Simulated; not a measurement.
# Alloy of Li2O and Li2S (2 of 32 O sites exchanged), 96 atoms

Aim: relax the alloy cell and compare the gap by PBEsol and HSE06.

Program: an electronic-structure code, PAW, plane waves. These are calculated values, not measurements.

**1. The system as built**

96 atoms (64 Li, 30 O, 2 S); a = 9.289 Å, b = 9.289 Å, c = 9.289 Å, α = 90.00°, β = 90.00°, γ = 90.00°. All atoms were shaken off their sites by about 0.02 Å along each axis.

Plan of the steps: (2) PBEsol cell relaxation at the single k point (¼, ¼, ¼), on 1 × NVIDIA H100 80GB HBM3 with 2 threads of AMD EPYC 7R13; (3) HSE06 single point at the Γ point alone, on 1 × NVIDIA H100 80GB HBM3 with 2 threads of AMD EPYC 7R13.

**2. PBEsol relaxation of the cell and the positions**

The input, in.yaml:

```yaml
crystal:
  lattice:
    - [9.289022, 0.000000, 0.000000]
    - [0.000000, 9.289022, 0.000000]
    - [0.000000, 0.000000, 9.289022]
  atoms:
    - { symbol: Li, position: [0.372361, 0.122637, 0.122773] }
    - { symbol: Li, position: [0.374617, 0.121817, 0.622817] }
    - { symbol: Li, position: [0.374988, 0.627074, 0.127271] }
    - { symbol: Li, position: [0.371744, 0.628703, 0.626145] }
    - { symbol: Li, position: [0.870125, 0.126881, 0.126730] }
    - { symbol: Li, position: [0.874333, 0.128107, 0.625305] }
    - { symbol: Li, position: [0.870786, 0.628555, 0.127921] }
    - { symbol: Li, position: [0.875943, 0.629327, 0.624610] }
    - { symbol: Li, position: [0.126847, 0.377738, 0.125352] }
    - { symbol: Li, position: [0.123027, 0.374195, 0.625422] }
    - { symbol: Li, position: [0.127336, 0.877529, 0.124643] }
    - { symbol: Li, position: [0.127826, 0.873147, 0.627018] }
    - { symbol: Li, position: [0.628672, 0.376729, 0.125477] }
    - { symbol: Li, position: [0.623041, 0.371533, 0.626165] }
    - { symbol: Li, position: [0.627156, 0.871368, 0.122258] }
    - { symbol: Li, position: [0.621061, 0.877999, 0.628609] }
    - { symbol: Li, position: [0.126744, 0.124813, 0.371292] }
    - { symbol: Li, position: [0.124145, 0.122468, 0.873806] }
    - { symbol: Li, position: [0.122400, 0.623778, 0.376573] }
    - { symbol: Li, position: [0.126124, 0.622674, 0.872448] }
    - { symbol: Li, position: [0.623390, 0.125792, 0.372230] }
    - { symbol: Li, position: [0.623996, 0.126088, 0.875688] }
    - { symbol: Li, position: [0.627166, 0.621965, 0.373419] }
    - { symbol: Li, position: [0.624726, 0.628274, 0.876520] }
    - { symbol: Li, position: [0.125848, 0.127561, 0.126052] }
    - { symbol: Li, position: [0.126000, 0.121833, 0.624964] }
    - { symbol: Li, position: [0.123681, 0.626281, 0.127973] }
    - { symbol: Li, position: [0.122509, 0.621436, 0.623921] }
    - { symbol: Li, position: [0.625687, 0.124962, 0.121677] }
    - { symbol: Li, position: [0.620997, 0.125428, 0.625871] }
    - { symbol: Li, position: [0.624117, 0.624083, 0.127887] }
    - { symbol: Li, position: [0.625461, 0.628720, 0.622236] }
    - { symbol: Li, position: [0.376779, 0.375403, 0.373614] }
    - { symbol: Li, position: [0.376033, 0.376443, 0.873413] }
    - { symbol: Li, position: [0.375993, 0.875960, 0.376397] }
    - { symbol: Li, position: [0.374413, 0.875429, 0.876576] }
    - { symbol: Li, position: [0.875507, 0.373711, 0.375703] }
    - { symbol: Li, position: [0.874617, 0.374069, 0.875106] }
    - { symbol: Li, position: [0.875445, 0.876019, 0.373448] }
    - { symbol: Li, position: [0.873641, 0.877648, 0.877175] }
    - { symbol: Li, position: [0.376363, 0.377254, 0.123020] }
    - { symbol: Li, position: [0.377883, 0.374050, 0.626633] }
    - { symbol: Li, position: [0.375200, 0.879590, 0.124409] }
    - { symbol: Li, position: [0.374327, 0.874762, 0.630890] }
    - { symbol: Li, position: [0.874503, 0.372329, 0.124815] }
    - { symbol: Li, position: [0.874649, 0.373707, 0.624690] }
    - { symbol: Li, position: [0.875421, 0.877773, 0.126323] }
    - { symbol: Li, position: [0.872162, 0.877582, 0.628010] }
    - { symbol: Li, position: [0.374264, 0.125701, 0.375301] }
    - { symbol: Li, position: [0.371813, 0.122586, 0.875626] }
    - { symbol: Li, position: [0.377186, 0.627768, 0.376864] }
    - { symbol: Li, position: [0.373444, 0.626137, 0.875423] }
    - { symbol: Li, position: [0.873722, 0.121201, 0.374226] }
    - { symbol: Li, position: [0.876725, 0.123157, 0.872460] }
    - { symbol: Li, position: [0.876957, 0.626630, 0.375979] }
    - { symbol: Li, position: [0.875668, 0.627993, 0.874598] }
    - { symbol: Li, position: [0.122849, 0.372755, 0.375723] }
    - { symbol: Li, position: [0.123115, 0.371817, 0.872810] }
    - { symbol: Li, position: [0.127635, 0.877360, 0.373344] }
    - { symbol: Li, position: [0.123823, 0.876244, 0.871055] }
    - { symbol: Li, position: [0.624872, 0.374248, 0.375664] }
    - { symbol: Li, position: [0.626540, 0.377344, 0.872381] }
    - { symbol: Li, position: [0.625603, 0.876982, 0.373707] }
    - { symbol: Li, position: [0.624481, 0.873731, 0.878285] }
    - { symbol: O, position: [0.997453, 0.001384, 0.998294] }
    - { symbol: O, position: [0.002028, 0.998073, 0.499961] }
    - { symbol: O, position: [0.997428, 0.497248, 0.999560] }
    - { symbol: O, position: [0.998115, 0.502718, 0.497099] }
    - { symbol: O, position: [0.500866, 0.001590, 0.999619] }
    - { symbol: O, position: [0.497864, 0.000100, 0.498619] }
    - { symbol: O, position: [0.500661, 0.498990, 0.998140] }
    - { symbol: O, position: [0.500491, 0.499820, 0.502113] }
    - { symbol: O, position: [0.252416, 0.250760, 0.002690] }
    - { symbol: O, position: [0.248805, 0.249843, 0.504700] }
    - { symbol: O, position: [0.247658, 0.751723, 0.002551] }
    - { symbol: O, position: [0.746002, 0.249370, 0.998899] }
    - { symbol: O, position: [0.749010, 0.252100, 0.496801] }
    - { symbol: O, position: [0.748751, 0.753997, 0.998083] }
    - { symbol: O, position: [0.746407, 0.750582, 0.497975] }
    - { symbol: O, position: [0.251423, 0.001620, 0.250843] }
    - { symbol: O, position: [0.253059, 0.998982, 0.751371] }
    - { symbol: O, position: [0.249337, 0.499359, 0.251179] }
    - { symbol: O, position: [0.246641, 0.496970, 0.749969] }
    - { symbol: O, position: [0.747080, 0.998179, 0.247912] }
    - { symbol: O, position: [0.749549, 0.000324, 0.749767] }
    - { symbol: O, position: [0.750052, 0.500384, 0.249214] }
    - { symbol: O, position: [0.752755, 0.502219, 0.749274] }
    - { symbol: O, position: [0.998401, 0.250243, 0.251364] }
    - { symbol: O, position: [0.998313, 0.248562, 0.751183] }
    - { symbol: O, position: [0.998335, 0.748266, 0.251910] }
    - { symbol: O, position: [0.002193, 0.750810, 0.748136] }
    - { symbol: O, position: [0.498193, 0.249753, 0.248659] }
    - { symbol: O, position: [0.503850, 0.254214, 0.748581] }
    - { symbol: O, position: [0.497669, 0.750033, 0.745817] }
    - { symbol: S, position: [0.250340, 0.751192, 0.502062] }
    - { symbol: S, position: [0.497068, 0.751526, 0.250773] }
  symmetry: { detect: false }
kpoints:
  mp_grid: { grid: [1, 1, 1], shift: [0.25, 0.25, 0.25] }
hamiltonian:
  xc: pbesol
scf:
  occupations: { method: fermi_dirac, width: 0.01 }
relax:
  f_tol: 0.03
  max_steps: 80
  escape_saddle: false
  adjacent_minimum: "off"
  cell: { fix: [shape] }
output:
  forces: true
  eigenvalues: true
  populations: true
```

On the command line:

```sh
$ dft run in.yaml --threads 2 --pin off --max-ram 19000MiB --runs-dir r --events-out ev --progress --plain --backend cuda --devices 0, --max-vram 18GiB
```

The program printed:

```text
Pseudopotentials: kind: paw
Functional definition: PBEsol
  exchange = pbesol_x
  correlation = pbesol_c
Crystal: 96 atoms, lattice volume = 801.512 Å³
Basis set: ecut = 420 eV, 15515 PW (Γ), exchange–correlation on 128×128×128 points (8 copies of the dense FFT grid, shifted against one another)
Bands: 288, of which v1, the nominal top of the filled ones, is band 192 counted from 1 (191 counted from 0)
Symmetry: 1 space group operations
k-points: 1
Non-local potential: Li, projectors of the file, l = 0: 3, l = 1: 2, l = 2: 1
Non-local potential: O, projectors of the file, l = 0: 2, l = 1: 2, l = 2: 1
Non-local potential: S, projectors of the file, l = 0: 2, l = 1: 2, l = 2: 2
PAW form: soft (Blöchl's): semilocal exchange-correlation on the pseudo side does not see the compensation charge
PAW frozen core: O, regenerated for the run's functional, and the local potential with it (the file was generated under x = pbe(κ = 0.804, μ = 0.2195149727645171), c = pbe(β = 0.06672455060314922))
PAW frozen core: S, regenerated for the run's functional, and the local potential with it (the file was generated under x = pbe(κ = 0.804, μ = 0.2195149727645171), c = pbe(β = 0.06672455060314922))
PAW one-centre angular grid: Li, 110 points (default); XC on 64 Gauss nodes
PAW one-centre angular grid: O, 110 points (default); XC on 64 Gauss nodes
PAW one-centre angular grid: S, 110 points (default); XC on 64 Gauss nodes
Initial density: superposition of atomic densities (neutral atoms: chi_scale 0, normalization atom), corrected by the library's trained network
Initial wavefunctions: pseudopotential atomic-orbital guess
Functional: x = pbesol(κ = 0.804, μ = 0.12345679012345678), c = pbesol(β = 0.046)
SCF iter   1: F=—  HF=-31679.899418 eV  |F-HF|=—  |Δ(HF+E_count)|=         —  Δρ=1.30e-2  dr2=1.16e0  ethr=1.77e-3  ⟨swp⟩=5.0  Hψ=1136  notcnv=0  defer=67
preconditioner: auto → Resta (q_TF=auto, 2.413 Å⁻¹)  ε∞=3.1  [insulator: Δε(μ)=4.738 eV  Ē_g=14.573 eV  σ=0.010 eV  W_gap=1.00  n_scr=178 (ndim 8)  ℏωp=21.0 eV  f_vac=0.000  D(μ)=0.00/eV (n_scr^D=0)  ε∞_Penn≈3.1]
SCF iter   2: F=—  HF=-31679.580773 eV  |F-HF|=—  |Δ(HF+E_count)|=   3.19e-1  Δρ=3.79e-3  dr2=1.26e-1  ethr=3.03e-4  ⟨swp⟩=3.0  Hψ=456  notcnv=0  defer=92
SCF iter   3: F=—  HF=-31679.547956 eV  |F-HF|=—  |Δ(HF+E_count)|=   3.28e-2  Δρ=7.93e-4  dr2=4.53e-3  ethr=3.28e-5  ⟨swp⟩=2.0  Hψ=326  notcnv=0  defer=92
SCF iter   4: F=—  HF=-31679.548810 eV  |F-HF|=—  |Δ(HF+E_count)|=   8.54e-4  Δρ=1.13e-4  dr2=1.54e-4  ethr=1.18e-6  ⟨swp⟩=2.0  Hψ=295  notcnv=0  defer=92
SCF iter   5: F=—  HF=-31679.545685 eV  |F-HF|=—  |Δ(HF+E_count)|=   3.13e-3  Δρ=3.46e-5  dr2=1.17e-5  ethr=4.00e-8  ⟨swp⟩=2.0  Hψ=323  notcnv=0  defer=92
SCF iter   6: F=—  HF=-31679.547265 eV  |F-HF|=—  |Δ(HF+E_count)|=   1.58e-3  Δρ=1.21e-5  dr2=1.44e-6  ethr=3.04e-9  ⟨swp⟩=2.0  Hψ=414  notcnv=0  defer=92
SCF iter   7: F=-31679.547265 eV  HF=-31679.547265 eV  |F-HF|=1.06e-8  |Δ(HF+E_count)|=   1.13e-7  Δρ=2.06e-6  dr2=3.73e-8  ethr=2.60e-11  ⟨swp⟩=16.0  Hψ=2155  notcnv=0
SCF 1 converged in 7 iterations: F = -31679.547265 eV  dr2 = 3.73e-8
relax step   1: F+E_penalty+E_count = -31679.54726507 eV  Δ(F+E_penalty+E_count) = +0.000e0 eV  max|allowed force component| = 2.907e0 eV/Å  Δτ_max = 0.0000 Å  P = +2.062 GPa  Ω = 801.512 Å³  fix = [alpha, beta, gamma, b/a, c/a]  reactions: b/a -0.034, c/a +0.030 GPa; alpha +0.001, beta +0.132, gamma +0.086 GPa/rad  (7 SCF iters, dr2 threshold 1.00e-7 eV, accepted)
Crystal: 96 atoms, lattice volume = 801.231 Å³
Initial density: handed on by an earlier stage of this run
Initial wavefunctions: those handed on with the density
iter 1 solved again at ethr=1.22e-4 eV; its pass at ethr=3.10e-3 eV (dr2=4.67e-1 eV) is discarded
SCF iter   1: F=—  HF=-31682.112724 eV  |F-HF|=—  |Δ(HF+E_count)|=         —  Δρ=6.92e-3  dr2=4.67e-1  ethr=1.22e-4  ⟨swp⟩=8.0  Hψ=1262  notcnv=0
preconditioner: auto → Resta (q_TF=auto, 2.414 Å⁻¹)  ε∞=3.1  [insulator: Δε(μ)=4.804 eV  Ē_g=14.640 eV  σ=0.010 eV  W_gap=1.00  n_scr=178 (ndim 8)  ℏωp=21.0 eV  f_vac=0.000  D(μ)=0.00/eV (n_scr^D=0)  ε∞_Penn≈3.1]
SCF iter   2: F=—  HF=-31682.045818 eV  |F-HF|=—  |Δ(HF+E_count)|=   6.69e-2  Δρ=3.45e-3  dr2=1.48e-1  ethr=1.22e-4  ⟨swp⟩=2.0  Hψ=338  notcnv=0  defer=80
SCF iter   3: F=—  HF=-31682.010607 eV  |F-HF|=—  |Δ(HF+E_count)|=   3.52e-2  Δρ=4.49e-4  dr2=4.89e-3  ethr=3.86e-5  ⟨swp⟩=2.0  Hψ=298  notcnv=0  defer=92
SCF iter   4: F=—  HF=-31682.008414 eV  |F-HF|=—  |Δ(HF+E_count)|=   2.19e-3  Δρ=1.80e-4  dr2=3.10e-4  ethr=1.27e-6  ⟨swp⟩=2.0  Hψ=340  notcnv=0  defer=92
SCF iter   5: F=—  HF=-31682.008363 eV  |F-HF|=—  |Δ(HF+E_count)|=   5.05e-5  Δρ=5.49e-5  dr2=1.94e-5  ethr=8.07e-8  ⟨swp⟩=2.0  Hψ=299  notcnv=0  defer=92
SCF iter   6: F=-31682.008361 eV  HF=-31682.008361 eV  |F-HF|=4.57e-7  |Δ(HF+E_count)|=   2.35e-6  Δρ=1.20e-5  dr2=1.12e-6  ethr=2.50e-9  ⟨swp⟩=13.0  Hψ=1433  notcnv=0
SCF 2 converged in 6 iterations: F = -31682.008361 eV  dr2 = 1.12e-6
relax step   2: F+E_penalty+E_count = -31682.00836051 eV  Δ(F+E_penalty+E_count) = -2.461e0 eV  max|allowed force component| = 1.698e0 eV/Å  Δτ_max = 0.1029 Å  P = +1.240 GPa  Ω = 801.231 Å³  energy of the carried Pulay correction = +8.489e-4 eV  fix = [alpha, beta, gamma, b/a, c/a]  reactions: b/a +0.058, c/a -0.037 GPa; alpha +0.012, beta +0.134, gamma +0.072 GPa/rad  (6 SCF iters, dr2 threshold [...]
Crystal: 96 atoms, lattice volume = 805.871 Å³
Basis set: ecut = 420 eV, 15659 PW (Γ), exchange–correlation on 128×128×128 points (8 copies of the dense FFT grid, shifted against one another)
iter 1 solved again at ethr=2.46e-4 eV; its pass at ethr=3.10e-3 eV (dr2=9.46e-1 eV) is discarded
SCF iter   1: F=—  HF=-31683.482593 eV  |F-HF|=—  |Δ(HF+E_count)|=         —  Δρ=9.57e-3  dr2=9.45e-1  ethr=2.46e-4  ⟨swp⟩=9.0  Hψ=1285  notcnv=0  defer=1
preconditioner: auto → Resta (q_TF=auto, 2.411 Å⁻¹)  ε∞=3.1  [insulator: Δε(μ)=4.058 eV  Ē_g=14.616 eV  σ=0.010 eV  W_gap=1.00  n_scr=178 (ndim 8)  ℏωp=20.9 eV  f_vac=0.000  D(μ)=0.00/eV (n_scr^D=0)  ε∞_Penn≈3.1]
[... from here the SCF cycle lines were not kept, up to the last twenty ...]
relax step   3: F+E_penalty+E_count = -31683.28238603 eV  Δ(F+E_penalty+E_count) = -1.274e0 eV  max|allowed force component| = 8.872e-2 eV/Å  Δτ_max = 0.2000 Å  P = +0.094 GPa  Ω = 805.871 Å³  energy of the carried Pulay correction = -1.312e-2 eV  fix = [alpha, beta, gamma, b/a, c/a]  reactions: b/a +0.249, c/a -0.127 GPa; alpha +0.041, beta +0.082, gamma +0.049 GPa/rad  (6 SCF iters, dr2 threshol [...]
[... 2 lines left out ...]
relax step   4: F+E_penalty+E_count = -31683.27360748 eV  Δ(F+E_penalty+E_count) = +8.779e-3 eV  max|allowed force component| = 4.629e-2 eV/Å  Δτ_max = 0.0128 Å  P = +0.026 GPa  Ω = 806.565 Å³  energy of the carried Pulay correction = -1.520e-2 eV  fix = [alpha, beta, gamma, b/a, c/a]  (6 SCF iters, dr2 threshold 4.92e-7 eV, rejected (line search))
[... 3 lines left out ...]
relax step   5: F+E_penalty+E_count = -31683.28155621 eV  Δ(F+E_penalty+E_count) = +8.298e-4 eV  max|allowed force component| = 3.440e-2 eV/Å  Δτ_max = 0.0059 Å  P = -0.032 GPa  Ω = 807.127 Å³  energy of the carried Pulay correction = -1.689e-2 eV  fix = [alpha, beta, gamma, b/a, c/a]  reactions: b/a +0.243, c/a -0.122 GPa; alpha +0.044, beta +0.081, gamma +0.047 GPa/rad  (7 SCF iters, accepted) [...]
[... 6 lines left out ...]
relax step   6: F+E_penalty+E_count = -31683.28314939 eV  Δ(F+E_penalty+E_count) = -1.593e-3 eV  max|allowed force component| = 3.273e-3 eV/Å  Δτ_max = 0.0036 Å  P = -0.002 GPa  Ω = 806.810 Å³  energy of the carried Pulay correction = -1.594e-2 eV  fix = [alpha, beta, gamma, b/a, c/a]  reactions: b/a +0.244, c/a -0.122 GPa; alpha +0.045, beta +0.080, gamma +0.045 GPa/rad  (6 SCF iters, dr2 thresho [...]
Initial wavefunctions: pseudopotential atomic-orbital guess (no wavefunctions were taken with the density)
iter 1 solved again at ethr=8.44e-9 eV; its pass at ethr=3.10e-3 eV (dr2=3.24e-5 eV) is discarded
SCF iter   1: F=—  HF=-31683.294891 eV  |F-HF|=—  |Δ(HF+E_count)|=         —  Δρ=5.41e-5  dr2=2.00e-6  ethr=8.44e-9  ⟨swp⟩=16.0  Hψ=3152  notcnv=0  defer=20
preconditioner: auto → Resta (q_TF=auto, 2.411 Å⁻¹)  ε∞=3.1  [insulator: Δε(μ)=4.694 eV  Ē_g=14.583 eV  σ=0.010 eV  W_gap=1.00  n_scr=178 (ndim 8)  ℏωp=20.9 eV  f_vac=0.000  D(μ)=0.00/eV (n_scr^D=0)  ε∞_Penn≈3.1]
SCF iter   2: F=—  HF=-31683.295159 eV  |F-HF|=—  |Δ(HF+E_count)|=   2.68e-4  Δρ=2.66e-5  dr2=3.96e-7  ethr=5.22e-10  ⟨swp⟩=2.0  Hψ=523  notcnv=0  defer=18
SCF iter   3: F=—  HF=-31683.295174 eV  |F-HF|=—  |Δ(HF+E_count)|=   1.50e-5  Δρ=4.17e-6  dr2=1.33e-8  ethr=1.03e-10  ⟨swp⟩=2.0  Hψ=310  notcnv=0  defer=18
iter 4 did not close the SCF: its close was put off for the readings that it lacked (scf_convergence_deferred on its scf_iter line)
SCF iter   4: F=-31683.295174 eV  HF=-31683.295174 eV  |F-HF|=6.91e-11  |Δ(HF+E_count)|=   3.24e-7  Δρ=2.59e-7  dr2=1.90e-10  ethr=3.45e-12  ⟨swp⟩=2.0  Hψ=323  notcnv=0  defer=18
iter 5 did not close the SCF: its close was put off for the readings that it lacked (scf_convergence_deferred on its scf_iter line)
SCF iter   5: F=-31683.295174 eV  HF=-31683.295174 eV  |F-HF|=5.09e-11  |Δ(HF+E_count)|=  1.09e-11  Δρ=7.52e-8  dr2=1.59e-11  ethr=1.00e-12  ⟨swp⟩=1.0  Hψ=196  notcnv=0  defer=18
iter 6 did not close the SCF: its close was put off for the readings that it lacked (scf_convergence_deferred on its scf_iter line)
SCF iter   6: F=-31683.295174 eV  HF=-31683.295174 eV  |F-HF|=1.46e-11  |Δ(HF+E_count)|=  6.91e-11  Δρ=9.25e-9  dr2=8.02e-13  ethr=1.00e-12  ⟨swp⟩=1.0  Hψ=196  notcnv=0  defer=18
iter 7 did not close the SCF: its close was put off for the readings that it lacked (scf_convergence_deferred on its scf_iter line)
SCF iter   7: F=-31683.295174 eV  HF=-31683.295174 eV  |F-HF|=1.46e-11  |Δ(HF+E_count)|=  7.28e-12  Δρ=3.09e-9  dr2=1.07e-13  ethr=1.00e-12  ⟨swp⟩=1.0  Hψ=196  notcnv=0  defer=18
SCF iter   8: F=-31683.295174 eV  HF=-31683.295174 eV  |F-HF|=7.28e-12  |Δ(HF+E_count)|=    0.00e0  Δρ=9.18e-10  dr2=5.80e-15  ethr=1.00e-12  ⟨swp⟩=15.0  Hψ=1445  notcnv=0
SCF 7 converged in 8 iterations: F = -31683.295174 eV  dr2 = 5.80e-15
relax step   7: F+E_penalty+E_count = -31683.29517400 eV  Δ(F+E_penalty+E_count) = -1.202e-2 eV  max|allowed force component| = 3.271e-3 eV/Å  Δτ_max = 0.0000 Å  P = +0.034 GPa  Ω = 806.810 Å³  fix = [alpha, beta, gamma, b/a, c/a]  reactions: b/a +0.244, c/a -0.122 GPa; alpha +0.048, beta +0.082, gamma +0.048 GPa/rad  stress off target by 3.44e-2 GPa on what of the cell is left free  SCF on the ba [...]
SCF converged after 8 iterations
Free energy (F): -31683.295174 eV
Harris-Foulkes:  -31683.295174 eV  (|F-HF|=7.28e-12)
Internal energy: -31683.295174 eV  (E = F + TS)
E sigma→0 (E₀):  -31683.295174 eV
Fermi energy:    5.813492 eV
--- Per-component energies (eV) ---
  E_band       = -5455.500592
  E_kinetic    = 6972.022148
  E_local      = -17821.198943  (includes V_loc(G=0)·N_el)
  E_nonlocal   = -603.422018
  E_hartree    = 5888.335890
  E_xc         = -3125.354963
  E_vxc        = -3952.007935  (∫ρ·V_xc dr)
  E_paw        = -6994.429877  (= ΣΔE_a)
  E_vpaw       = -1827.642417  (= ΣTr[D̂ρ^β])
  E_aug_tail   = 0.076793  (compensation charges beyond the density's cutoff)
  E_ewald      = -16000.506740
  E_core_change = 1.182536  (= ΣΔE_core)
  E_smearing   = -0.000000  (= −TS)
  E_closure    = 0.000000  (closes the sum)
  Σ components = -31683.295174   (vs F -31683.295174, Δ=0.00e0)
--- Forces (eV/Å), atoms counted from 1 ---
  atom   1  Li    -0.00016687    -0.00039656     0.00021849
  atom   2  Li    -0.00003464    -0.00000570     0.00001167
[... 63 atoms left out ...]
  atom  66  O     -0.00070162     0.00085767     0.00032366
[... 1 atom left out ...]
  atom  68  O     -0.00064786    -0.00066923     0.00045610
[... 2 atoms left out ...]
  atom  71  O      0.00036193    -0.00090054    -0.00052169
[... 11 atoms left out ...]
  atom  83  O     -0.00027181    -0.00081267     0.00065993
  atom  84  O      0.00048166     0.00080566    -0.00047241
[... 1 atom left out ...]
  atom  86  O      0.00071675    -0.00091111    -0.00003133
[... 8 atoms left out ...]
  atom  95  S      0.00309099    -0.00004807    -0.00267223
  atom  96  S     -0.00327067     0.00014531     0.00280335
  max |Σ_I F_I| component: 1.87e-7 eV/Å
--- Stress (GPa, compression-positive) ---
       -0.087708      -0.047715      -0.081952
       -0.047715       0.278837      -0.047693
       -0.081952      -0.047693      -0.087791
  P = ⅓ Tr σ = 0.0344 GPa (0.344 kbar)
--- Band table (eV) ---
  k-point 0: bands = [... 180 lower levels ..., "2.5263", "2.5388", "2.5687", "2.6109", "2.6306", "2.7263", "2.7347", "2.8280", "2.9250", "2.9563", "3.0841", "3.4667", "8.1605", "8.2045", "8.2148", "8.5358", "8.8651", "8.9450", "8.9913", "9.0742", "9.1012", "9.3392", "9.4924", "9.5869", ... 84 higher levels ...]
--- Relaxed structure (6 steps of the walk, 5 accepted, 1 SCFs on fresh bases) ---
  F+E_penalty+E_count = -31683.29517400 eV   max|allowed force component| = 3.271e-3 eV/Å   (the final SCF, on the basis selected at the relaxed cell)
  cell:  # Å, volume = 806.8095 Å³
    - [9.30944247250744, 8.084242216460993e-114, -7.750814012722302e-114]
    - [8.084242216460993e-114, 9.30944247250744, -5.853624922405041e-113]
    - [-7.750814012722302e-114, -5.853624922405041e-113, 9.30944247250744]
  atoms:
    - { symbol: Li, position: [0.3739559321167983, 0.129223955715744, 0.1237792915518486] }
    - { symbol: Li, position: [0.37509329620265763, 0.12917075573025788, 0.6261073531817692] }
[... 94 atoms left out; the next input holds them all, rounded ...]
--- Löwdin populations: 96 sites ---
  site symbol       q [e]
     0     Li      2.2847
     1     Li      2.2847
[... 94 atoms left out ...]
  spilling = 0.013568 (of n_electrons = 384.000000)
```

Wall time 15 s (1 × NVIDIA H100 80GB HBM3 with 2 threads of AMD EPYC 7R13, shared host); peak host memory 1.3 GiB.

Recorded steps of the relaxation (solves on a freshly chosen basis count as rows, and their energies jump a little):

```
accepted step  energy change (eV)  largest force component (eV/Å)  SCF cycles  pressure (GPa)
            1               0.000                           2.907           7            2.06
            2              -2.461                           1.698           6            1.24
            3              -3.735                           0.089           6            0.09
            4              -3.734                           0.034           7           -0.03
            5              -3.736                           0.003           6            0.00
            6              -3.748                           0.003           8            0.03
```

Largest shifts, less the median shift:

```
atom  shift (Å)      dx      dy      dz
Li51      0.293  -0.024  -0.291  -0.016
Li35      0.272  -0.015   0.272  -0.013
Li12      0.244  -0.162   0.146   0.111
 Li4      0.235   0.140  -0.150   0.114
 Li3      0.231  -0.120  -0.135  -0.145
Li31      0.231   0.134  -0.105  -0.156
Li15      0.219   0.104   0.162  -0.105
Li59      0.212  -0.153   0.109  -0.098
```

|  | before | after | change |
| --- | --- | --- | --- |
| a (Å) | 9.289 | 9.309 | +0.22 % |
| b (Å) | 9.289 | 9.309 | +0.22 % |
| c (Å) | 9.289 | 9.309 | +0.22 % |
| volume (Å³/atom) | 8.349 | 8.404 | +0.66 % |

Bond lengths by pair after relaxation (within a distance cut, which drops stretched bonds):

```
pair  count  mean (Å)  spread (Å)  least   most
Li–O    240     2.004       0.023  1.938  2.062
Li–S     16     2.217       0.010  2.200  2.225
```

Top filled level 3.467 eV, lowest empty level 8.160 eV: 4.69 eV apart at the single k point (¼, ¼, ¼).

[end of part 1 of 2]
